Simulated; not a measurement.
# BSiGeH (triplet): trial inputs and their diagnosis

2 inputs are run for BSiGeH (triplet) as typed; the log has to tell whether the result can be used and what must change.

Computed with an electronic-structure code, Gaussian basis. Level: the settings change from run to run.

21 further runs of the same task are left out: 9 that didn't finish, 12 set aside as unsound or not needed.

**1. The system**

The geometry is a PBE0/def2-TZVP stationary point (not a proven minimum). No spin-orbit coupling is included. 

4 atoms, charge 0, spin multiplicity 3.

Atoms are counted from 1 here; the program's logs count them from 0.

Bond lengths: B1–Si2 1.918 Å, B1–Ge3 2.013 Å, Si2–Ge3 2.529 Å, Si2–H4 1.633 Å, Ge3–H4 1.770 Å. Angles: Si2–B1–Ge3 80.1°, B1–Si2–Ge3 51.6°, B1–Si2–H4 95.7°, Ge3–Si2–H4 44.1°, B1–Ge3–Si2 48.3°, B1–Ge3–H4 88.3°, Si2–Ge3–H4 40.0°, Si2–H4–Ge3 95.9°.

**2. Input 1**

in.yaml reads:

```yaml
crystal:
  periodic: [false, false, false]
  atoms:
    - {symbol: B, position_ang: [0.000000, 1.332119, 0.648825]}
    - {symbol: Si, position_ang: [0.000000, -0.240648, 1.745819]}
    - {symbol: Ge, position_ang: [0.000000, -0.087114, -0.778595]}
    - {symbol: H, position_ang: [0.000000, -1.304472, 0.506468]}
basis:
  gaussian: {orbitals: cc-pVDZ}
magnetization: {spin_polarized: false, initial_magnetization: 2}
correlation: {method: fic_mrcisd_q, electrons: outside_noble_gas, active_space: {window: {electrons: 4, orbitals: 4}, places: [1, 2]}}
accuracy: high
```

Run with:

```
$ dft run in.yaml --threads 1 --pin off --events-out ev --progress --plain --max-ram 2393MiB
```

What it wrote:

```text
Error: invalid value for `correlation.active_space`: name one of window, places and ras
```

Run time: 0.03 s. Hardware: 1 thread of Arm Neoverse V2, shared host.

Diagnosis: The run was refused. The active space is defined twice. To mend it, keep one definition.

**3. Input 2**

in.yaml reads:

```yaml
crystal:
  periodic: [false, false, false]
  atoms:
    - {symbol: B, position_ang: [0.000000, 1.332119, 0.648825]}
    - {symbol: Si, position_ang: [0.000000, -0.240648, 1.745819]}
    - {symbol: Ge, position_ang: [0.000000, -0.087114, -0.778595]}
    - {symbol: H, position_ang: [0.000000, -1.304472, 0.506468]}
basis:
  gaussian: {orbitals: STO-3G}
magnetization: {spin_polarized: false, initial_magnetization: 2}
correlation: {active_space: {window: {electrons: 4, orbitals: 4}, places: [1, 2]}}
accuracy: high
```

The command is unchanged.

What it wrote:

```text
Error: invalid value for `correlation.active_space`: name one of window, places and ras
```

Run time: 0.03 s. Hardware: 1 thread of Arm Neoverse V2, shared host.

Diagnosis: The run was refused. The active space is defined twice. To mend it, keep one definition.

**4. How the runs ended**

```csv
input,level,ended,cause,time
1,"MRCISD+Q(4,4)/cc-pVDZ",refused,the active space is defined twice,0.03 s
2,"CASSCF(4,4)/STO-3G",refused,the active space is defined twice,0.03 s
```

2 refused.
